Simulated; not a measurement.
# ThIrSi (ThSiIr-type): exact exchange against the cheap answer, part 3 of 3

How far do hybrid functionals move ThIrSi (ThSiIr-type) from its cheap description, and at what price?

DFT at several levels, plane waves, PAW. The steps go on from the part before.

## (4) HSE06 form (fraction 0.15, screening 0.5 Å⁻¹)

Input file input.yaml:

```yaml
crystal:
  lattice:
    - [-2.0947849056, 2.0947849056, 7.1995234566]
    - [2.0947849056, -2.0947849056, 7.1995234566]
    - [2.0947849056, 2.0947849056, -7.1995234566]
  atoms:
    - { symbol: Ir, position: [0.6687813454, 0.6687813454, 0.0] }
    - { symbol: Ir, position: [0.4187813454, 0.9187813454, 0.5] }
    - { symbol: Si, position: [0.5003065069, 0.5003065069, 0.0] }
    - { symbol: Si, position: [0.2503065069, 0.7503065069, 0.5] }
    - { symbol: Th, position: [0.0779121478, 0.0779121478, 0.0] }
    - { symbol: Th, position: [0.8279121478, 0.3279121478, 0.5] }
basis:
  ecutwfc: 420
  ecutrho_ratio: 4
kpoints:
  mp_grid: { grid: [6, 6, 6] }
hamiltonian:
  xc: { preset: hse06, exx: { coeff: 0.15, omega: 0.5 } }
scf:
  occupations: { method: gaussian, width: 0.05 }
  n_extra_bands: 16
output:
  forces: true
  stress: true
  eigenvalues: true
  populations: true
  hubbard: { sites: [{ species: Th, l: f }] }
  dos: { projected: true, de: 0.02 }
  write_density: true
  write_potential: true
  elf: true
  volumetric_format: npy
```

Launch:

```
$ dft run input.yaml --threads 8 --pin off --max-ram 12288MiB --backend cpu --events-out ev --progress --plain --runs-dir out
```

What it wrote:

```text
Warning: output.stress: scf.convergence.dr2_threshold = 1e-7 eV (the SCF's general default) is looser than the 6e-10 eV advised for a printed stress (1e-10 eV for each atom of the cell: 6). What an SCF threshold leaves in a stress goes as its square root, and in the free energy as the threshold itself, and one threshold admits the most on a small cell: of the crystals measured, under no hybrid functional and no lock of the moments, on runs that ended without the residual-converged pass, on stresses that held no estimate of that error, the worst erred by over 100 MPa in a component at 1e-7 eV an atom and by under 5 at 1e-10. Set scf.convergence.dr2_threshold to 6e-10 eV or tighter. The threshold is an SCF's pass mark: one that does not reach it within its budget of iterations ends unconverged, or closes short of it on a stop that the run arms, and scf.convergence.dr2_threshold's page says what that costs each kind of run
Warning: output.stress: scf.exx.energy_threshold = 1e-6 eV is looser than the 6e-8 eV advised for a stress under a hybrid functional (1e-8 eV for each atom of the cell: 6). Every SCF of the exchange loop can meet its threshold on dr2 while the loop round them stops early: no threshold on dr2 bounds what that leaves in the stress. Set scf.exx.energy_threshold to 6e-8 eV or tighter. The threshold is the loop's pass mark: a loop that does not reach it within its budget of cycles ends unconverged, and scf.exx.energy_threshold's page has the law
Warning: RAYON_NUM_THREADS=8 ignored (pool sized by the plan → 8); use --threads N
basis.fft_grid_basis auto: the FFT boxes are laid along the combinations [[1, -1, 0], [0, 1, 0], [1, 0, 1]] of the cell's own vectors, 5.925, 7.785 and 4.190 Å long. The dense box has 40×54×30 points. Along the cell's own vectors, as sized, it would have 54×54×54, 2.43 times as many. Of the 8 symmetry operations that the crystal satisfies within crystal.symmetry.tolerance (time reversal apart; of a slab, those that keep its plane) the dense box along the cell's own vectors carries 8, and the one as laid loses 7 of those. basis.fft_grid_basis: typed keeps the cell's own vectors: state it where this run's energies or levels are differenced outside the engine with another run's, or held beside a run that keeps those vectors. Those combinations have planes normal to reciprocal vector 3, as the cell's own vectors have. Each planar average written beside output.write_density, output.write_potential has a row for each plane of the box: 30. The volumetric files lie along those combinations, not along the cell's own vectors: a cube or XSF file states them, and fields.json those of NumPy files.
Th: projections on atomic orbitals take those of the free atom [Xe 4f14 5d10] 5f0 6s2 6p6 6d2 7s2, of charge +0.00 (hamiltonian.pseudopotentials.projection_atoms); the dataset's partial waves leave at most 9.8e-5 of an orbital's norm unspanned inside its sphere
scf.n_extra_bands = 16 over 33 filled bands (N_el = 66.0): the run solves 49 bands
Engine: dft, aarch64-unknown-linux-gnu
Pseudopotentials: kind: paw
Pseudopotential: Ir, paw, valence charge 17, recommended cutoff 420 eV (normal), Ir.paw
Pseudopotential: Si, paw, valence charge 4, recommended cutoff 420 eV (normal), Si.paw
Pseudopotential: Th, paw, valence charge 12, recommended cutoff 420 eV (normal), Th.paw
Functional definition: unnamed
  parameter a_1 = 0.15
  parameter omega_1 = 0.5/angstrom
  exchange = pbe_x + (-a_1)*pbe_x_sr(omega_1) + a_1*exact_x_sr(omega_1)
  correlation = pbe_c
Crystal: 6 atoms, lattice volume = 126.370 Å³
Basis set: ecut = 420 eV, 2437 PW (Γ), FFT grids on a1−a2, a2, a1+a3, exchange–correlation on 80×108×60 points (8 copies of the dense FFT grid, shifted against one another)
Bands: 49, of which v1, the nominal top of the filled ones, is band 33 counted from 1 (32 counted from 0)
Symmetry: 8 space group operations
Space group: I41md (ITA 109), of the structure as read, at distance tolerance 5.0e-5 Å
k-points: 30 of 216 (time reversal used)
Non-local potential: Ir, projectors of the file, l = 0: 3, l = 1: 2, l = 2: 2, l = 3: 1
Non-local potential: Si, projectors of the file, l = 0: 2, l = 1: 2, l = 2: 2
Non-local potential: Th, projectors of the file, l = 0: 3, l = 1: 2, l = 2: 2, l = 3: 3
PAW form: soft (Blöchl's): semilocal exchange-correlation on the pseudo side does not see the compensation charge
PAW frozen core: Ir, regenerated for the run's functional, and the local potential with it (the file was generated under x = pbe(κ = 0.804, μ = 0.2195149727645171), c = pbe(β = 0.06672455060314922))
PAW frozen core: Si, regenerated for the run's functional, and the local potential with it (the file was generated under x = pbe(κ = 0.804, μ = 0.2195149727645171), c = pbe(β = 0.06672455060314922))
PAW frozen core: Th, regenerated for the run's functional, and the local potential with it (the file was generated under x = pbe(κ = 0.804, μ = 0.2195149727645171), c = pbe(β = 0.06672455060314922))
PAW one-centre angular grid: Ir, 590 points (default); XC on 64 Gauss nodes
PAW one-centre angular grid: Si, 110 points (default); XC on 64 Gauss nodes
PAW one-centre angular grid: Th, 590 points (default); XC on 64 Gauss nodes
Initial density: superposition of atomic densities (neutral atoms: chi_scale 0, normalization atom), corrected by the library's trained network
Initial wavefunctions: pseudopotential atomic-orbital guess
Functional: x = pbe(κ = 0.804, μ = 0.2195149727645171), c = pbe(β = 0.06672455060314922), warm-up for x = pbe(κ = 0.804, μ = 0.2195149727645171) + 0.15 (exact − pbe) at short range (hse, ω = 0.5 Å⁻¹), c = pbe(β = 0.06672455060314922)
SCF iter   1: F=—  HF=-51615.671094 eV  |F-HF|=—  |Δ(HF+E_count)|=         —  Δρ=5.11e-3  dr2=2.22e-2  ethr=1.77e-3  ⟨swp⟩=5.2  Hψ=6507  notcnv=0
preconditioner: auto → Kerker (q_TF=auto, 2.448 Å⁻¹)  [metal: Δε(μ)=0.010 eV  Ē_g=9.167 eV  σ=0.050 eV  W_gap=0.11  n_scr=32 (ndim 8)  ℏωp=22.4 eV  f_vac=0.000  D(μ)=3.16/eV (n_scr^D=24)]
SCF iter   2: F=—  HF=-51615.675337 eV  |F-HF|=—  |Δ(HF+E_count)|=   4.24e-3  Δρ=3.04e-3  dr2=9.33e-3  ethr=3.36e-5  ⟨swp⟩=4.1  Hψ=4086  notcnv=0
iter 3 solved again at ethr=5.34e-7 eV; its pass at ethr=1.41e-5 eV (dr2=3.53e-4 eV) is discarded
SCF iter   3: F=—  HF=-51615.675035 eV  |F-HF|=—  |Δ(HF+E_count)|=   3.03e-4  Δρ=4.78e-4  dr2=3.77e-4  ethr=5.34e-7  ⟨swp⟩=4.3  Hψ=6662  notcnv=0  defer=2
SCF iter   4: F=—  HF=-51615.674979 eV  |F-HF|=—  |Δ(HF+E_count)|=   5.60e-5  Δρ=1.70e-4  dr2=5.33e-5  ethr=5.34e-7  ⟨swp⟩=3.0  Hψ=2607  notcnv=0
SCF iter   5: F=—  HF=-51615.674977 eV  |F-HF|=—  |Δ(HF+E_count)|=   1.67e-6  Δρ=6.10e-5  dr2=6.10e-6  ethr=8.07e-8  ⟨swp⟩=4.0  Hψ=3013  notcnv=0
SCF iter   6: F=—  HF=-51615.674977 eV  |F-HF|=—  |Δ(HF+E_count)|=   1.97e-7  Δρ=1.15e-5  dr2=1.40e-7  ethr=9.25e-9  ⟨swp⟩=3.3  Hψ=2989  notcnv=0
SCF iter   7: F=—  HF=-51615.674977 eV  |F-HF|=—  |Δ(HF+E_count)|=   1.06e-7  Δρ=4.11e-6  dr2=2.47e-8  ethr=2.12e-10  ⟨swp⟩=5.0  Hψ=4448  notcnv=0
SCF iter   8: F=—  HF=-51615.674977 eV  |F-HF|=—  |Δ(HF+E_count)|=   4.15e-9  Δρ=8.80e-7  dr2=1.12e-9  ethr=3.75e-11  ⟨swp⟩=3.0  Hψ=2816  notcnv=0
SCF iter   9: F=-51615.674977 eV  HF=-51615.674977 eV  |F-HF|=3.86e-10  |Δ(HF+E_count)|=  7.28e-11  Δρ=4.68e-7  dr2=4.59e-10  ethr=1.91e-12 (applied; sched 1.70e-12)  ⟨swp⟩=4.6  Hψ=3283  notcnv=0
SCF 1 converged in 9 iterations: F = -51615.674977 eV  dr2 = 4.59e-10
Initial density: handed on by an earlier stage of this run
Initial wavefunctions: those handed on with the density
Functional: x = pbe(κ = 0.804, μ = 0.2195149727645171) + 0.15 (exact − pbe) at short range (hse, ω = 0.5 Å⁻¹), c = pbe(β = 0.06672455060314922)
Exchange kernel: α = 0.1500, screened, ω = 0.5000 Å⁻¹, Wigner–Seitz truncation, v(0) = 180.9513 eV·Å³, q-mesh 6×6×6, nearest image of the exchange supercell L = 25.14 Å, pair-density grid 27×50×27, without the augmentation charges, whose exchange is taken in its separable form by FFT convolution over the k-point mesh (the finest that the files' search goes to), smooth part of the exact exchange by density-matrix convolution
Frozen-core exchange: fock
[... 2 lines left out ...]
eigensolver tolerance schedule calibrated: the retry pair's looser diagonalisation under-reported the residual by θ = 0.28 (0.11/decade); ethr = c·dr2/N_el runs at the constant in force after the calibration composes with the one it found (an armed cap, an earlier calibration), c = 8.1e-2
preconditioner: auto → Kerker (q_TF=auto, 2.448 Å⁻¹)  [metal: Δε(μ)=0.007 eV  Ē_g=10.039 eV  σ=0.050 eV  W_gap=0.08  n_scr=32 (ndim 8)  ℏωp=22.4 eV  f_vac=0.000  D(μ)=2.88/eV (n_scr^D=20)]
[... 3 lines left out ...]
SCF iter   5: F=—  HF=-51621.240322 eV  |F-HF|=—  |Δ(HF+E_count)|=   5.82e-4  Δρ=1.94e-4  dr2=6.21e-5  ethr=2.23e-6  ⟨swp⟩=4.5  Hψ=3844  notcnv=0
SCF iter   6: F=—  HF=-51621.240617 eV  |F-HF|=—  |Δ(HF+E_count)|=   2.95e-4  Δρ=1.03e-4  dr2=2.51e-5  ethr=5.47e-8  ⟨swp⟩=5.0  Hψ=4583  notcnv=0
SCF iter   7: F=-51621.240608 eV  HF=-51621.240609 eV  |F-HF|=3.69e-7  |Δ(HF+E_count)|=   8.53e-6  Δρ=1.83e-5  dr2=8.40e-7  ethr=3.04e-8  ⟨swp⟩=4.1  Hψ=3250  notcnv=0
SCF 2 stopped early in 7 iterations: F = -51621.240608 eV  dr2 = 8.40e-7
  Residual-converged pass: ⟨swp⟩=4.0  Hψ=4158  notcnv=0  max |occ|·‖R‖ = 5.7e-6 eV (tolerance 6.7e-6 eV)  dr2=8.15e-7  dr2_onsite=4.67e-8  max |Δocc| = 1.1e-7
hybrid outer 1: dexx = +2.260e-3 eV, tail = 4.81e-6 eV
Exchange kernel: α = 0.1500, screened, ω = 0.5000 Å⁻¹, Wigner–Seitz truncation, v(0) = 180.9513 eV·Å³, q-mesh 6×6×6, nearest image of the exchange supercell L = 25.14 Å, pair-density grid 27×50×27, without the augmentation charges, whose exchange is taken in its separable form by FFT convolution over the k-point mesh (the finest that the files' search goes to), smooth part of the exact exchange by density-matrix convolution
Frozen-core exchange: fock
SCF iter   1: F=—  HF=-51621.240556 eV  |F-HF|=—  |Δ(HF+E_count)|=         —  Δρ=2.08e-5  dr2=9.29e-7  ethr=3.65e-8  ⟨swp⟩=8.2  Hψ=4860  notcnv=0
preconditioner: auto → Kerker (q_TF=auto, 2.448 Å⁻¹)  [metal: Δε(μ)=0.016 eV  Ē_g=9.862 eV  σ=0.050 eV  W_gap=0.17  n_scr=32 (ndim 8)  ℏωp=22.4 eV  f_vac=0.000  D(μ)=3.22/eV (n_scr^D=24)]
SCF iter   2: F=—  HF=-51621.240556 eV  |F-HF|=—  |Δ(HF+E_count)|=   1.84e-7  Δρ=1.04e-5  dr2=1.25e-7  ethr=1.38e-9  ⟨swp⟩=3.6  Hψ=3032  notcnv=0
SCF iter   3: F=—  HF=-51621.240556 eV  |F-HF|=—  |Δ(HF+E_count)|=   2.58e-9  Δρ=5.43e-6  dr2=9.50e-8  ethr=1.64e-10  ⟨swp⟩=4.8  Hψ=3300  notcnv=0
SCF iter   4: F=—  HF=-51621.240556 eV  |F-HF|=—  |Δ(HF+E_count)|=   1.31e-8  Δρ=2.63e-6  dr2=2.43e-8  ethr=1.19e-10  ⟨swp⟩=2.0  Hψ=2470  notcnv=0
SCF iter   5: F=—  HF=-51621.240556 eV  |F-HF|=—  |Δ(HF+E_count)|=   6.75e-8  Δρ=1.22e-6  dr2=2.49e-9  ethr=2.89e-11  ⟨swp⟩=6.2  Hψ=4430  notcnv=0  defer=5
SCF iter   6: F=—  HF=-51621.240556 eV  |F-HF|=—  |Δ(HF+E_count)|=  7.49e-10  Δρ=3.41e-7  dr2=3.32e-10  ethr=3.52e-12  ⟨swp⟩=3.1  Hψ=2810  notcnv=0
SCF iter   7: F=-51621.240556 eV  HF=-51621.240556 eV  |F-HF|=1.67e-10  |Δ(HF+E_count)|=   1.43e-9  Δρ=2.70e-7  dr2=2.08e-10  ethr=1.72e-12 (applied; sched 1.00e-12)  ⟨swp⟩=4.3  Hψ=2820  notcnv=0
SCF 3 converged in 7 iterations: F = -51621.240556 eV  dr2 = 2.08e-10
  Residual-converged pass: ⟨swp⟩=3.6  Hψ=3479  notcnv=0  max |occ|·‖R‖ = 2.7e-7 eV (tolerance 2.7e-7 eV)  dr2=2.24e-10  dr2_onsite=3.37e-12  max |Δocc| = 8.9e-12
hybrid outer 2: dexx = +8.832e-8 eV, tail = 9.44e-10 eV, Δε = 8.57e-4 eV (about 1.27e-5 eV left of the loop's levels), ΔF = 1.09e-3 eV/Å (tail 1.08e-4)
hybrid SCF converged: 2 outer / 14 inner (+9 warm-up), last move |dexx| = 8.83e-8 eV, tail = 9.44e-10 eV
Stability not checked: this state was not tested for a lower state beside it, because the functional holds exact exchange (a hybrid, or Hartree-Fock), whose exchange loop this test does not read (fock_operator; see scf.lower_state_search)
Free energy (F): -51621.240556 eV
Frozen-core exchange: fock
Harris-Foulkes:  -51621.240556 eV  (|F-HF|=1.67e-10)
Internal energy: -51621.236526 eV  (E = F + TS)
E sigma→0 (E₀):  -51621.238541 eV
Entropy (-TS):   -0.004030 eV (-0.672 meV/atom)
Fermi energy:    15.721423 eV
--- Per-component energies (eV) ---
  E_band       = -442.593001
  E_kinetic    = 1780.877166
  E_local      = -4548.890180  (includes V_loc(G=0)·N_el)
  E_nonlocal   = 511.582428
  E_hartree    = 1739.012111
  E_xc         = -1278.798137
  E_vxc        = -943.419355  (∫ρ·V_xc dr)
  E_exx        = -83.180870  (= α·E_x^exact, valence–valence)
  E_paw        = -43638.298449  (= ΣΔE_a)
  E_vpaw       = -554.406284  (= ΣTr[D̂ρ^β])
  E_aug_tail   = 0.000129  (compensation charges beyond the density's cutoff)
  E_ewald      = -6100.500395
  E_core_change = -3.040327  (= ΣΔE_core)
  E_smearing   = -0.004030  (= −TS)
  E_closure    = -0.000001  (closes the sum)
  Σ components = -51621.240556   (vs F -51621.240556, Δ=0.00e0)
--- Forces (eV/Å), atoms counted from 1 ---
  atom   1  Ir     0.00000000    -0.00000000     0.05669780
  atom   2  Ir     0.00000000     0.00000000     0.05669780
  atom   3  Si    -0.00000000     0.00000000     0.02934733
  atom   4  Si     0.00000000     0.00000000     0.02934733
  atom   5  Th     0.00000000     0.00000000    -0.08604629
  atom   6  Th     0.00000000     0.00000000    -0.08604629
  max |Σ_I F_I| component: 2.33e-6 eV/Å
--- Stress (GPa, compression-positive) ---
       -0.910825       0.000000       0.000000
        0.000000      -0.910825       0.000000
        0.000000      -0.000000      -1.077375
  P = ⅓ Tr σ = -0.9663 GPa (-9.663 kbar)
--- Band table (eV; the first three rows and the last of 30) ---
  k-point 0: bands = ["-78.2247", "-78.2247", "-34.4175", "-34.4149", "-34.4149", "-34.4122", "-34.2618", "-34.2618", "-25.0420", "-25.0138", "-2.8020", "-2.2489", "-2.2489", "-2.2103", "-2.2103", "-2.1643", "5.3636", "7.4257", "10.0037", "10.6857", "11.5573", "11.5573", "11.7232", "12.0946", "12.5812", "12.5812", "12.5946", "12.9764", "13.2888", "15.0682", "15.0682", "15.5880", "16.1178", "16.1178", "16.1614", "16.1852", "17.9489", "17.9489", "18.2972", "18.3183", "18.5531", "18.5883", "18.5883", "18.6388", "18.6874", "18.8191", "19.2597", "19.2597", "19.4067"]
  k-point 1: bands = ["-78.2247", "-78.2247", "-34.4169", "-34.4157", "-34.4155", "-34.4123", "-34.2626", "-34.2624", "-25.0331", "-25.0104", "-2.7197", "-2.3769", "-2.3486", "-2.3441", "-2.2972", "-2.1591", "6.0331", "7.4561", "10.3967", "10.9102", "11.1201", "11.4621", "11.7882", "12.0344", "12.5282", "12.5813", "12.8200", "12.8912", "13.3835", "14.2313", "14.7303", "15.4866", "15.7172", "16.1971", "16.5783", "16.8566", "17.6832", "17.9899", "18.1701", "18.3443", "18.4915", "18.4965", "18.6029", "18.7052", "18.7598", "18.7912", "19.1759", "19.2231", "19.3020"]
  k-point 2: bands = ["-78.2247", "-78.2247", "-34.4173", "-34.4171", "-34.4149", "-34.4127", "-34.2640", "-34.2637", "-25.0159", "-25.0049", "-2.6084", "-2.5629", "-2.5307", "-2.4886", "-2.4100", "-2.2109", "6.8867", "7.3827", "10.3040", "10.9387", "11.4733", "11.5715", "11.9420", "12.2245", "12.5554", "12.9320", "13.0930", "13.4435", "13.8775", "13.8842", "14.0672", "14.7431", "15.2957", "15.3528", "16.3043", "16.7303", "17.9944", "18.1195", "18.1773", "18.3586", "18.4617", "18.6184", "18.6307", "18.6577", "18.7667", "18.8577", "18.9684", "19.0751", "19.1196"]
  k-point 29: bands = ["-78.2247", "-78.2247", "-34.4149", "-34.4149", "-34.4148", "-34.4148", "-34.2618", "-34.2618", "-25.0279", "-25.0279", "-2.5028", "-2.5028", "-2.2714", "-2.2714", "-2.1871", "-2.1871", "6.2803", "6.2803", "10.3713", "10.3713", "11.4012", "11.4012", "12.0975", "12.0975", "12.7750", "12.7750", "12.8197", "12.8197", "14.0324", "14.0324", "15.0485", "15.0485", "16.0791", "16.0791", "16.4772", "16.4772", "18.0633", "18.0633", "18.4272", "18.4272", "18.5040", "18.5040", "18.5148", "18.5148", "18.7600", "18.7600", "19.1488", "19.1488", "19.8541"]
--- Löwdin populations: 6 sites ---
  site symbol       q [e]
     0     Ir     16.7404
     1     Ir     16.7404
     2     Si      4.2405
     3     Si      4.2405
     4     Th     11.8052
     5     Th     11.8052
  spilling = 0.006482 (of n_electrons = 66.000000)
--- Occupation matrices: 2 shells (Löwdin-built; ε = 2.00e-2, provisional) ---
  Th4 f_5F: site group C2v (mm2)
  Th4 f_5F -      Tr n = 0.2608  λ = 0.029 0.031 0.032 0.033 0.040 0.043 0.052  [7× z3 0.14 A1(0.29)]
  Th5 f_5F: site group C2v (mm2)
  Th5 f_5F -      Tr n = 0.2608  λ = 0.029 0.031 0.032 0.033 0.040 0.043 0.052  [7× z3 0.14 A1(0.29)]
  Tr n, λ and their labels are of the run-group-symmetrised matrices; stabiliser: 16 of 16 elements of G0×{1,Θ} (closed), max defect 1.5e-16 at τ = 4.2e-3
```

Run time: 1.8 min. Hardware: 8 threads of Arm Neoverse V1, shared host; peak memory 7.5 GiB.

Read off: volume 21.062 Å³/atom, pressure -0.97 GPa, metallic.

States per cell in windows of 1 eV (zero at the Fermi level), total and by projection:

```csv
from,to,total,Ir 5d,Th 5f,Th 6d,Si 3p
-7,-6,0.00,0.00,0.00,0.00,0.00
-6,-5,2.19,0.47,0.03,0.37,0.76
-5,-4,5.36,2.59,0.07,0.66,1.47
-4,-3,6.87,4.28,0.13,0.95,0.96
-3,-2,7.39,5.30,0.24,0.85,0.37
-2,-1,3.27,1.52,0.15,0.63,0.56
-1,0,4.82,1.37,0.37,1.36,1.25
0,1,4.82,0.79,0.71,2.12,0.67
1,2,1.43,0.14,0.48,0.56,0.09
2,3,14.00,0.79,10.67,1.75,0.27
```

Below -7 eV the file holds 4.0 more states, down to its end at -10 eV.

The projection uses the shells of the potentials' files: it has no valence p orbitals on Ir, so such weight is missing from the shares.

Axes a, b and c in the maps are those of this run's conventional cell (a, b, c = 4.190, 4.190, 14.399 Å).

Density in a lattice plane of the grid's cell (edges 4.19 and 14.40 Å, at 0.000 of the third edge), which holds Ir and Si and Th.

Ten even steps from ' ' (0.04 e/Å³) to '@' (8.67 e/Å³):
```
            
            
    ..  ..  
    ......  
            
%%::      ::
@@--      --
..          
            
            
    ::%%::  
    --@@--  
      ..    
            
            
            
            
  ..      ..
....      ..
            
```
Columns run along the first of these edges and rows up along the second, over one cell in 6 and 20 even steps from the bottom left corner. Atoms in the plane (fractional): Ir at (0.00, 0.67), Ir at (0.50, 0.42), Si at (0.00, 0.50), Si at (0.50, 0.25), Th at (0.00, 0.08), Th at (0.50, 0.83).

ELF in the same plane.

Ten even steps from '0' (0.08) to '9' (0.84):
```
000000
103830
009090
219191
332623
753035
563136
332023
763236
665356
574747
445554
043334
058785
265556
037573
831413
090009
291019
620202
```
Columns run along the first of these edges and rows up along the second, over one cell in 6 and 20 even steps from the bottom left corner. Atoms in the plane (fractional): Ir at (0.00, 0.67), Ir at (0.50, 0.42), Si at (0.00, 0.50), Si at (0.50, 0.25), Th at (0.00, 0.08), Th at (0.50, 0.83).

Both are smooth fields of the valence electrons: close to the nuclei they are not physical.

The highest ELF values outside the cores: 0.75 beside Si, off the lines to its neighbours, 1.0 Å from Si; 0.74 on the Si–Ir line, 0.9 Å from Si.

## (5) All levels side by side

The summary covers parts 1 to 3.

| level | exact exchange | gap on the mesh (eV) | change of gap (eV) | pressure (GPa) | wall time | CPU time |
| --- | --- | --- | --- | --- | --- | --- |
| PBE | 0.00 | metal | 0 | 0.1 | 4 s | 29 s |
| HSE06 form (screening 0.1 Å⁻¹) | 0.25 | metal | 0 | -2.5 | 2.1 min | 15 min |
| HSE06 form (fraction 0.15, screening 0.5 Å⁻¹) | 0.15 | metal | 0 | -1.0 | 1.8 min | 14 min |

Changes count from PBE. Times are on 8 threads of Arm Neoverse V1, shared host; the hybrid runs also made densities of states.

Every hybrid shown leaves the cell metallic on this mesh. The pressure spans -2.5 to 0.1 GPa, negative where a level wants a smaller cell on this coarse mesh, whose own error is in all of them. «metal» means no gap on the mesh; bands that overlap can still move apart without opening one. The median run with exact exchange took 30 times the CPU time of the cheap one. Gaps are over this coarse mesh alone, and total energies of different levels can't be compared. Spin–orbit coupling is left out, though the cell holds Th; in elements this heavy it can shift levels and gaps by tenths of an eV. The program warned that the SCF threshold is loose for the stress of this hybrid run. For a metal under a hybrid functional this mesh is coarse.
